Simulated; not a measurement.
# Mn2Co: one candidate structure

Aim: relax Mn2Co from this start, fluorite type (Fm-3m, No. 225), and see where it ends.

Computed with an electronic-structure code (DFT PBE, scalar-relativistic, plane waves, PAW, unless a step's input says otherwise).

**1. The structure to begin with**

The structure is cubic, space group Fm-3m (No. 225). Conventional cell: a = 5.208 Å, b = 5.208 Å, c = 5.208 Å, α = 90.00°, β = 90.00°, γ = 90.00°. Mn (site symmetry -43m) has 4 Co at 2.26 Å as nearest neighbours. Around Co (site symmetry m-3m) lie 8 Mn at 2.26 Å.

Coordinates:

```cif
data_structure
_symmetry_space_group_name_H-M 'P 1'
_symmetry_Int_Tables_number 1
_cell_length_a 3.6828
_cell_length_b 3.6828
_cell_length_c 3.6828
_cell_angle_alpha 60.000
_cell_angle_beta 60.000
_cell_angle_gamma 60.000
_cell_volume 35.32
loop_
_atom_site_label
_atom_site_type_symbol
_atom_site_fract_x
_atom_site_fract_y
_atom_site_fract_z
_atom_site_occupancy
Mn1 Mn 0.25000 0.25000 0.25000 1
Mn2 Mn 0.75000 0.75000 0.75000 1
Co1 Co 0.00000 0.00000 0.00000 1
```

**2. A first look at the start**

input.yaml

```yaml
crystal:
  lattice:
    - [0.0, 2.6041399788, 2.6041399788]
    - [2.6041399788, 0.0, 2.6041399788]
    - [2.6041399788, 2.6041399788, 0.0]
  atoms:
    - { symbol: Mn, position: [0.25, 0.25, 0.25], spin: 4.0 }
    - { symbol: Mn, position: [0.75, 0.75, 0.75], spin: 4.0 }
    - { symbol: Co, position: [0.0, 0.0, 0.0], spin: 3.0 }
basis:
  ecutwfc: 420
kpoints:
  mp_grid: { grid: [6, 6, 6] }
hamiltonian:
  xc: pbe
scf:
  occupations: { method: gaussian, width: 0.1 }
  lower_state_search: "off"
output:
  forces: true
  stress: true
  eigenvalues: true
  populations: true
magnetization:
  spin_polarized: true
```

Command:

```console
$ dft run input.yaml --threads 1 --pin off --max-ram 2560MiB --backend cpu --events-out ev --progress --plain --runs-dir out
```

The program printed (excerpt; [...] marks lines left out):

```text
Warning: RAYON_NUM_THREADS=1 ignored (pool sized by the plan → 1); use --threads N
[...]
Pseudopotentials: kind: paw
Pseudopotential: Mn, paw, valence charge 15, recommended cutoff 420 eV (normal), Mn.paw
Pseudopotential: Co, paw, valence charge 17, recommended cutoff 420 eV (normal), Co.paw
Functional definition: PBE
[...]
Crystal: 3 atoms, lattice volume = 35.320 Å³
Basis set: ecut = 420 eV, 701 PW (Γ), exchange–correlation on 50×50×50 points (8 copies of the dense FFT grid, shifted against one another)
Bands: 35, of which v1, the nominal top of the filled ones, is band 24 counted from 1 (23 counted from 0)
Symmetry: 48 space group operations
Space group: Fm-3m (ITA 225), of the structure as read, at distance tolerance 3.3e-5 Å
Magnetic group: BNS 225.116 (UNI 1618), of the structure as read, at distance tolerance 3.3e-5 Å
k-points: 16 of 216
[...]
Starting moments: Σ|m| = 11 μB on 3 of 3 sites
[...]
SCF iter   1: F=—  HF=-12920.559792 eV  |F-HF|=—  |Δ(HF+E_count)|=         —  Δρ=1.76e-1 (↑1.16e-1 ↓1.76e-1)  dr2=5.63e0  dr2_m=5.96e0  M=7.434 μB ∫|m|=7.442 μB  β_m=0.30  ethr=3.10e-3  ⟨swp⟩=5.6  Hψ=3718  notcnv=0  defer=1
[...]
spin=Collinear: Kerker preconditioning applied to the charge; magnetization (m = ρ↑ − ρ↓) channel mixes plain (no charge-response kernel on spin).
[...]
SCF iter  17: F=-12921.651011 eV  HF=-12921.651011 eV  |F-HF|=6.36e-9  |Δ(HF+E_count)|=   6.63e-9  Δρ=2.75e-6 (↑2.75e-6 ↓2.04e-6)  dr2=6.77e-9  dr2_m=7.19e-11  M=4.598 μB ∫|m|=4.673 μB  ethr=2.11e-10  ⟨swp⟩=2.2  Hψ=3043  notcnv=0
[...]
SCF converged after 17 iterations
an eigenvalue changed by more than its tolerance at an iteration that met the thresholds in force, so the SCF went on 1 time: the last check found none over its tolerance
Magnetization: 4.5977 μB (25.7989 up, 21.2011 down)
Absolute magnetization: 4.6744 μB (∫|ρ↑−ρ↓|, with the PAW one-centre terms)
Spin contamination: 0.0815 ħ² per cell (⟨S²⟩ above its minimum at these occupations)
Per-site moments (μB) at R_I (Å): [(1.8533073498313952, 0.9302911928687312), (1.853307349831395, 0.9302911928687312), (0.6131325024318961, 0.9302911928687312)]
Free energy (F): -12921.651011 eV
[...]
E sigma→0 (E₀):  -12921.643079 eV
Entropy (-TS):   -0.015863 eV (-5.288 meV/atom)
Fermi energy:    17.949477 eV
[...]
--- Forces (eV/Å), atoms counted from 1 ---
  atom   1  Mn    -0.00000000     0.00000000    -0.00000000
  atom   2  Mn     0.00000000    -0.00000000    -0.00000000
  atom   3  Co    -0.00000000     0.00000000     0.00000000
[...]
--- Stress (GPa, compression-positive) ---
       24.390575       0.000000      -0.000000
       -0.000000      24.390575       0.000000
        0.000000      -0.000000      24.390575
  P = ⅓ Tr σ = 24.3906 GPa (243.906 kbar)
--- Band table (eV; the first three rows and the last of 32) ---
[...]
--- Löwdin populations: 3 sites ---
  site symbol       q [e]    m [muB]
     0     Mn     14.8591     2.0406
     1     Mn     14.8591     2.0406
     2     Co     16.7901     0.5378
  spilling = 0.010460 (of n_electrons = 47.000000)
```

Wall time 5.2 s (1 thread of Arm Neoverse V1, shared host); peak memory 0.31 GiB.

Site by site:

| atom | moment in the atom's sphere (μB) | Löwdin electrons |
| --- | --- | --- |
| Mn1 | 1.85 | 14.86 |
| Mn2 | 1.85 | 14.86 |
| Co3 | 0.61 | 16.79 |

The Löwdin counts miss 0.49 of the 47 electrons, which the atomic orbitals do not span, so they are no charges.

From the probe: pressure 24.4 GPa, largest force 0.00 eV/Å, gap on this mesh none (metal). With stress or forces this large, a rough relaxation on a coarse mesh goes ahead of the careful one.

**3. Coarse relaxation**

Edit input.yaml of step 2 so:

```diff
@@ -6,5 +6,5 @@
   atoms:
-    - { symbol: Mn, position: [0.25, 0.25, 0.25], spin: 4.0 }
-    - { symbol: Mn, position: [0.75, 0.75, 0.75], spin: 4.0 }
-    - { symbol: Co, position: [0.0, 0.0, 0.0], spin: 3.0 }
+    - { symbol: Mn, position: [0.25, 0.25, 0.25], spin: 2.04 }
+    - { symbol: Mn, position: [0.75, 0.75, 0.75], spin: 2.04 }
+    - { symbol: Co, position: [0.0, 0.0, 0.0], spin: 0.67 }
 basis:
@@ -25 +25,6 @@
   spin_polarized: true
+relax:
+  adjacent_minimum: "off"
+  f_tol: 0.04
+  max_steps: 70
+  cell: { stress_tol: 0.4 }
```

Command:

```console
$ dft run input.yaml --threads 1 --pin off --max-ram 2560MiB --backend cpu --events-out ev --progress --plain --runs-dir out
```

The program printed:

```text
Warning: RAYON_NUM_THREADS=1 ignored (pool sized by the plan → 1); use --threads N
Engine: dft, aarch64-unknown-linux-gnu
[... 4 set-up lines as earlier in the session ...]
  parameter kappa = 0.804
  parameter beta = 0.06672455060314922
  exchange = pbe_x(kappa = kappa, mu = beta*pi^2/3)
  correlation = pbe_c(beta = beta)
Crystal: 3 atoms, lattice volume = 35.320 Å³
Basis set: ecut = 420 eV, 701 PW (Γ), exchange–correlation on 50×50×50 points (8 copies of the dense FFT grid, shifted against one another)
Bands: 32, of which v1, the nominal top of the filled ones, is band 24 counted from 1 (23 counted from 0)
[... 2 set-up lines as earlier in the session ...]
Magnetic group: BNS 225.116 (UNI 1618), of the structure as read, at distance tolerance 3.3e-5 Å
k-points: 16 of 216
Non-local potential: Mn, projectors of the file, l = 0: 3, l = 1: 2, l = 2: 3, l = 3: 1
Non-local potential: Co, projectors of the file, l = 0: 3, l = 1: 2, l = 2: 3, l = 3: 1
PAW form: soft (Blöchl's): semilocal exchange-correlation on the pseudo side does not see the compensation charge
PAW one-centre angular grid: Mn, 590 points (default); XC on 64 Gauss nodes
PAW one-centre angular grid: Co, 590 points (default); XC on 64 Gauss nodes
Initial density: superposition of atomic densities (chi_scale 0.1, normalization cell)
Starting moments: Σ|m| = 4.75 μB on 3 of 3 sites
Initial wavefunctions: pseudopotential atomic-orbital guess
Functional: x = pbe(κ = 0.804, μ = 0.2195149727645171), c = pbe(β = 0.06672455060314922)
SCF iter   1: F=—  HF=-12922.182932 eV  |F-HF|=—  |Δ(HF+E_count)|=         —  Δρ=8.11e-2 (↑8.11e-2 ↓7.06e-2)  dr2=7.84e0  dr2_m=1.29e-1  M=4.230 μB ∫|m|=4.235 μB  β_m=0.30  ethr=3.10e-3  ⟨swp⟩=4.1  Hψ=3271  notcnv=0
preconditioner: auto → Kerker (q_TF=auto, 2.861 Å⁻¹)  [metal: Δε(μ)=0.091 eV  Ē_g=6.529 eV  σ=0.100 eV  W_gap=0.48  n_scr=14 (ndim 8)  ℏωp=30.0 eV  f_vac=0.000  D(μ)=3.16/eV (n_scr^D=50)]
spin=Collinear: Kerker preconditioning applied to the charge; magnetization (m = ρ↑ − ρ↓) channel mixes plain (no charge-response kernel on spin).
SCF iter   2: F=—  HF=-12922.157986 eV  |F-HF|=—  |Δ(HF+E_count)|=   2.49e-2  Δρ=1.08e-1 (↑1.08e-1 ↓1.06e-1)  dr2=1.04e1  dr2_m=1.74e-1  M=3.734 μB ∫|m|=3.782 μB  β_m=0.30  ethr=3.10e-3  ⟨swp⟩=2.9  Hψ=1923  notcnv=0  defer=57
SCF iter   3: F=—  HF=-12921.740578 eV  |F-HF|=—  |Δ(HF+E_count)|=   4.17e-1  Δρ=2.96e-2 (↑2.96e-2 ↓2.78e-2)  dr2=1.33e0  dr2_m=2.93e-2  M=4.276 μB ∫|m|=4.296 μB  β_m=0.30  ethr=3.10e-3  ⟨swp⟩=2.4  Hψ=1730  notcnv=0  defer=55
SCF iter   4: F=—  HF=-12921.633300 eV  |F-HF|=—  |Δ(HF+E_count)|=   1.07e-1  Δρ=1.50e-2 (↑1.50e-2 ↓1.46e-2)  dr2=1.68e-1  dr2_m=3.45e-2  M=4.332 μB ∫|m|=4.361 μB  β_m=1.00  ethr=2.84e-3  ⟨swp⟩=2.0  Hψ=1298  notcnv=0  defer=52
SCF iter   5: F=—  HF=-12921.617939 eV  |F-HF|=—  |Δ(HF+E_count)|=   1.54e-2  Δρ=5.27e-3 (↑5.27e-3 ↓4.12e-3)  dr2=1.03e-2  dr2_m=4.51e-3  M=4.389 μB ∫|m|=4.443 μB  β_m=1.00  ethr=3.58e-4  ⟨swp⟩=2.6  Hψ=1903  notcnv=0  defer=53
SCF iter   6: F=—  HF=-12921.624529 eV  |F-HF|=—  |Δ(HF+E_count)|=   6.59e-3  Δρ=4.44e-3 (↑4.44e-3 ↓3.78e-3)  dr2=1.85e-2  dr2_m=1.60e-3  M=4.428 μB ∫|m|=4.490 μB  β_m=1.00  ethr=2.18e-5  ⟨swp⟩=2.1  Hψ=1532  notcnv=0  defer=53
SCF iter   7: F=—  HF=-12921.634797 eV  |F-HF|=—  |Δ(HF+E_count)|=   1.03e-2  Δρ=3.60e-3 (↑1.64e-3 ↓3.60e-3)  dr2=6.92e-3  dr2_m=6.29e-4  M=4.458 μB ∫|m|=4.523 μB  β_m=0.30  ethr=2.18e-5  ⟨swp⟩=2.0  Hψ=1939  notcnv=0  defer=53
Mixer restart at iter 7: flushing history
spin-set hold released at iteration 7 (site moments contracting): the magnetisation degrees of freedom join the quasi-Newton model from the next iteration; the mixer history was flushed
SCF iter   8: F=—  HF=-12921.641660 eV  |F-HF|=—  |Δ(HF+E_count)|=   6.86e-3  Δρ=3.41e-3 (↑1.60e-3 ↓3.41e-3)  dr2=3.00e-3  dr2_m=1.14e-3  M=4.476 μB ∫|m|=4.542 μB  β_m=0.61  ethr=1.47e-5  ⟨swp⟩=1.2  Hψ=988  notcnv=0  defer=53
SCF iter   9: F=—  HF=-12921.651099 eV  |F-HF|=—  |Δ(HF+E_count)|=   9.44e-3  Δρ=7.90e-3 (↑6.72e-3 ↓7.90e-3)  dr2=5.34e-2  dr2_m=1.88e-3  M=4.521 μB ∫|m|=4.589 μB  β_m=0.38  ethr=6.38e-6  ⟨swp⟩=2.0  Hψ=1845  notcnv=0  defer=53  recentre
SCF iter  10: F=—  HF=-12921.649196 eV  |F-HF|=—  |Δ(HF+E_count)|=   1.90e-3  Δρ=2.34e-3 (↑2.34e-3 ↓2.12e-3)  dr2=7.22e-4  dr2_m=1.39e-3  M=4.533 μB ∫|m|=4.603 μB  β_m=0.81  ethr=6.38e-6  ⟨swp⟩=2.0  Hψ=1817  notcnv=0  defer=53
SCF iter  11: F=—  HF=-12921.651877 eV  |F-HF|=—  |Δ(HF+E_count)|=   2.68e-3  Δρ=2.77e-3 (↑2.77e-3 ↓1.64e-3)  dr2=3.61e-3  dr2_m=1.17e-4  M=4.591 μB ∫|m|=4.665 μB  β_m=0.62  ethr=1.54e-6  ⟨swp⟩=2.4  Hψ=2005  notcnv=0  defer=53
SCF iter  12: F=—  HF=-12921.650958 eV  |F-HF|=—  |Δ(HF+E_count)|=   9.19e-4  Δρ=4.68e-4 (↑4.68e-4 ↓3.60e-4)  dr2=4.98e-6  dr2_m=5.26e-5  M=4.597 μB ∫|m|=4.672 μB  β_m=0.81  ethr=1.54e-6  ⟨swp⟩=2.0  Hψ=1980  notcnv=0  defer=53
SCF iter  13: F=—  HF=-12921.651006 eV  |F-HF|=—  |Δ(HF+E_count)|=   4.79e-5  Δρ=2.72e-4 (↑2.72e-4 ↓2.30e-4)  dr2=8.28e-6  dr2_m=1.71e-5  M=4.596 μB ∫|m|=4.671 μB  β_m=0.90  ethr=1.06e-8  ⟨swp⟩=2.1  Hψ=1786  notcnv=0  defer=53
SCF iter  14: F=—  HF=-12921.651012 eV  |F-HF|=—  |Δ(HF+E_count)|=   5.99e-6  Δρ=2.07e-4 (↑1.35e-4 ↓2.07e-4)  dr2=2.80e-5  dr2_m=4.75e-7  M=4.598 μB ∫|m|=4.673 μB  β_m=0.95  ethr=1.06e-8  ⟨swp⟩=2.0  Hψ=1726  notcnv=0  defer=53
SCF iter  15: F=—  HF=-12921.651011 eV  |F-HF|=—  |Δ(HF+E_count)|=   5.56e-7  Δρ=4.61e-5 (↑4.61e-5 ↓4.52e-5)  dr2=1.49e-6  dr2_m=8.31e-8  M=4.598 μB ∫|m|=4.673 μB  β_m=0.98  ethr=1.06e-8  ⟨swp⟩=2.2  Hψ=1357  notcnv=0  defer=53
SCF iter  16: F=-12921.651011 eV  HF=-12921.651011 eV  |F-HF|=1.91e-8  |Δ(HF+E_count)|=   2.42e-7  Δρ=4.88e-6 (↑3.22e-6 ↓4.88e-6)  dr2=1.93e-8  dr2_m=5.04e-10  M=4.598 μB ∫|m|=4.673 μB  ethr=2.13e-10  ⟨swp⟩=7.7  Hψ=4498  notcnv=0
SCF 1 converged in 16 iterations: F = -12921.651011 eV  dr2 = 1.93e-8
relax step   1: F+E_penalty+E_count = -12921.65101099 eV  Δ(F+E_penalty+E_count) = +0.000e0 eV  max|allowed force component| = 7.710e-18 eV/Å  Δτ_max = 0.0000 Å  P = +24.390 GPa  Ω = 35.320 Å³  (16 SCF iters, dr2 threshold 1.00e-7 eV, accepted)
[... from here on, the SCF cycles and remarks between the steps are left out ...]
relax step   2: F+E_penalty+E_count = -12921.88245061 eV  Δ(F+E_penalty+E_count) = -2.314e-1 eV  max|allowed force component| = 3.701e-17 eV/Å  Δτ_max = 0.0000 Å  P = +10.577 GPa  Ω = 37.507 Å³  energy of the carried Pulay correction = -1.405e-3 eV  (11 SCF iters, dr2 threshold 3.00e-7 eV, accepted)
relax step   3: F+E_penalty+E_count = -12921.95689468 eV  Δ(F+E_penalty+E_count) = -7.444e-2 eV  max|allowed force component| = 6.630e-17 eV/Å  Δτ_max = 0.0000 Å  P = +2.715 GPa  Ω = 39.373 Å³  energy of the carried Pulay correction = -2.539e-3 eV  (12 SCF iters, dr2 threshold 3.00e-7 eV, accepted)
relax step   4: F+E_penalty+E_count = -12921.96511588 eV  Δ(F+E_penalty+E_count) = -8.221e-3 eV  max|allowed force component| = 5.243e-17 eV/Å  Δτ_max = 0.0000 Å  P = +0.839 GPa  Ω = 40.234 Å³  energy of the carried Pulay correction = -3.043e-3 eV  (11 SCF iters, dr2 threshold 3.00e-7 eV, accepted)
relax step   5: F+E_penalty+E_count = -12921.96557573 eV  Δ(F+E_penalty+E_count) = -4.598e-4 eV  max|allowed force component| = 8.250e-17 eV/Å  Δτ_max = 0.0000 Å  P = -0.405 GPa  Ω = 40.706 Å³  energy of the carried Pulay correction = -3.315e-3 eV  (10 SCF iters, dr2 threshold 3.00e-7 eV, accepted)
relax step   6: F+E_penalty+E_count = -12921.96583976 eV  Δ(F+E_penalty+E_count) = -2.640e-4 eV  max|allowed force component| = 5.705e-17 eV/Å  Δτ_max = 0.0000 Å  P = +0.039 GPa  Ω = 40.551 Å³  energy of the carried Pulay correction = -3.227e-3 eV  (8 SCF iters, dr2 threshold 3.00e-7 eV, accepted)
relax step   7: F+E_penalty+E_count = -12921.97433461 eV  Δ(F+E_penalty+E_count) = -8.495e-3 eV  max|allowed force component| = 4.934e-17 eV/Å  Δτ_max = 0.0000 Å  P = +0.524 GPa  Ω = 40.551 Å³  stress off target by 5.24e-1 GPa  SCF on the basis re-selected at this cell (its energy is not comparable with the rows above)  (11 SCF iters)
relax step   8: F+E_penalty+E_count = -12921.97456148 eV  Δ(F+E_penalty+E_count) = -2.269e-4 eV  max|allowed force component| = 6.669e-17 eV/Å  Δτ_max = 0.0000 Å  P = +0.040 GPa  Ω = 40.734 Å³  energy of the carried Pulay correction = -9.559e-5 eV  (10 SCF iters, dr2 threshold 3.00e-7 eV, accepted)
relax step   9: F+E_penalty+E_count = -12921.97464013 eV  Δ(F+E_penalty+E_count) = -7.866e-5 eV  max|allowed force component| = 4.549e-17 eV/Å  Δτ_max = 0.0000 Å  P = +0.037 GPa  Ω = 40.734 Å³  stress off target by 3.68e-2 GPa  SCF on the basis re-selected at this cell (its energy is not comparable with the rows above)  (4 SCF iters)
basis re-selected at this cell: Δ(F+E_penalty+E_count) = -7.866e-5 eV, ΔP = -0.003 GPa vs the last step (what re-selecting the basis moved, of the pressure what is left beyond the Pulay correction that the steps carried, after the strain that the cell walked since its last selection, with what the two solves' SCF thresholds leave and, on support functions, any second-order correction that the steps lacked; it is no measure of the basis error at this ecutwfc). This SCF's stress stands 3.68e-2 GPa from its target on what of the cell is left free (relax.cell.stress_tol is 4.00e-1 GPa) and its largest allowed force component is 4.55e-17 eV/Å (relax.f_tol is 4.00e-2 eV/Å): within both
SCF converged after 4 iterations
Magnetization: 5.7235 μB (26.3618 up, 20.6382 down)
Absolute magnetization: 5.9004 μB (∫|ρ↑−ρ↓|, with the PAW one-centre terms)
Spin contamination: 0.1656 ħ² per cell (⟨S²⟩ above its minimum at these occupations)
Per-site moments (μB) at R_I (Å): [(2.4551197379961445, 0.9755800797133559), (2.455119737996143, 0.9755800797133559), (0.5602966517784965, 0.9755800797133559)]
Free energy (F): -12921.974640 eV
Harris-Foulkes:  -12921.974640 eV  (|F-HF|=2.42e-10)
Internal energy: -12921.946380 eV  (E = F + TS)
E sigma→0 (E₀):  -12921.960510 eV
Entropy (-TS):   -0.028260 eV (-9.420 meV/atom)
Fermi energy:    15.061294 eV
--- Per-component energies (eV) ---
  E_band       = -772.631247
  E_kinetic    = 1065.323956
  E_local      = -7272.020990  (includes V_loc(G=0)·N_el)
  E_nonlocal   = 938.087786
  E_hartree    = 3040.098421
  E_xc         = -386.233344
  E_vxc        = -496.023729  (∫ρ·V_xc dr)
  E_paw        = -4116.156160  (= ΣΔE_a)
  E_vpaw       = -1088.194339  (= ΣTr[D̂ρ^β])
  E_aug_tail   = 0.000127  (compensation charges beyond the density's cutoff)
  E_ewald      = -6191.046176
  E_smearing   = -0.028260  (= −TS)
  E_closure    = 0.000000  (closes the sum)
  Σ components = -12921.974640   (vs F -12921.974640, Δ=0.00e0)
--- Forces (eV/Å), atoms counted from 1 ---
  atom   1  Mn     0.00000000     0.00000000     0.00000000
  atom   2  Mn    -0.00000000    -0.00000000    -0.00000000
  atom   3  Co     0.00000000     0.00000000    -0.00000000
  max |Σ_I F_I| component: 1.39e-17 eV/Å
--- Stress (GPa, compression-positive) ---
        0.036761      -0.000000       0.000000
       -0.000000       0.036761      -0.000000
        0.000000      -0.000000       0.036761
  P = ⅓ Tr σ = 0.0368 GPa (0.368 kbar)
--- Band table (eV; the first three rows and the last of 32) ---
  k-point 0 ↑: bands = ["-80.3216", "-65.3160", "-65.2713", "-43.6028", "-43.6028", "-43.6028", "-34.0950", "-34.0950", "-34.0950", "-33.9716", "-33.9716", "-33.9716", "7.3881", "10.9232", "10.9232", "11.9229", "11.9229", "11.9229", "12.4681", "12.4681", "12.4681", "14.4071", "14.4071", "14.9178", "14.9178", "14.9178", "15.1379", "15.1379", "23.8531", "23.8531", "23.8531", "25.7299"]
[... 3 lines left out ...]
--- Relaxed structure (7 steps of the walk, 7 accepted, 2 SCFs on fresh bases) ---
  F+E_penalty+E_count = -12921.97464013 eV   max|allowed force component| = 4.549e-17 eV/Å   (the final SCF, on the basis selected at the relaxed cell)
  cell:  # Å, volume = 40.7338 Å³
    - [2.9935312357564985e-34, 2.7309159837020247, 2.7309159837020247]
    - [2.7309159837020247, 5.764139445782798e-34, 2.7309159837020247]
    - [2.7309159837020247, 2.7309159837020247, -2.0063027379526388e-34]
  atoms:
    - { symbol: Mn, position: [0.25, 0.25, 0.25] }
    - { symbol: Mn, position: [0.7499999999999999, 0.7499999999999999, 0.7499999999999999] }
    - { symbol: Co, position: [-3.6946134729019183e-35, 1.69162580383954e-35, 1.0560624088485934e-35] }
--- Löwdin populations: 3 sites ---
  site symbol       q [e]    m [muB]
     0     Mn     14.8014     2.6524
     1     Mn     14.8014     2.6524
     2     Co     16.8668     0.4654
  spilling = 0.011287 (of n_electrons = 47.000000)
```

Run time: 29 s. Hardware: 1 thread of Arm Neoverse V1, shared host; peak memory 0.33 GiB.

Step by step:

```csv
step,energy from step 1 (eV/cell),largest force component (eV/Å),pressure (GPa),volume (Å³)
1,0.0000,0.0000,24.39,35.32
2,-0.2314,0.0000,10.58,37.51
3,-0.3059,0.0000,2.72,39.37
4,-0.3141,0.0000,0.84,40.23
5,-0.3146,0.0000,-0.40,40.71
6,-0.3148,0.0000,0.04,40.55
7,-0.3233,0.0000,0.52,40.55
8,-0.3236,0.0000,0.04,40.73
9,-0.3236,0.0000,0.04,40.73
```

Step 1 is the start. Steps 7, 9 each repeat the geometry before them on a plane-wave basis chosen anew, so the energy can jump there without any move.

Lengths and angles in the start's conventional setting:

|  | before | after | change |
| --- | --- | --- | --- |
| a (Å) | 5.208 | 5.462 | +4.9 % |
| b (Å) | 5.208 | 5.462 | +4.9 % |
| c (Å) | 5.208 | 5.462 | +4.9 % |
| volume (Å³/atom) | 11.77 | 13.58 | +15.3 % |
| shortest distance (Å) | 2.255 | 2.365 | +4.9 % |
| space group (0.01 Å) | Fm-3m | Fm-3m | same |

Forces and stress were held to the start's 48 operations: a distortion of lower symmetry was not tested.

By site:

| atom | moment in the atom's sphere (μB) | Löwdin electrons |
| --- | --- | --- |
| Mn1 | 2.46 | 14.80 |
| Mn2 | 2.46 | 14.80 |
| Co3 | 0.56 | 16.87 |

The Löwdin counts miss 0.53 of the 47 electrons, which the atomic orbitals do not span, so they are no charges.

(Part 1 of 2 ends here.)
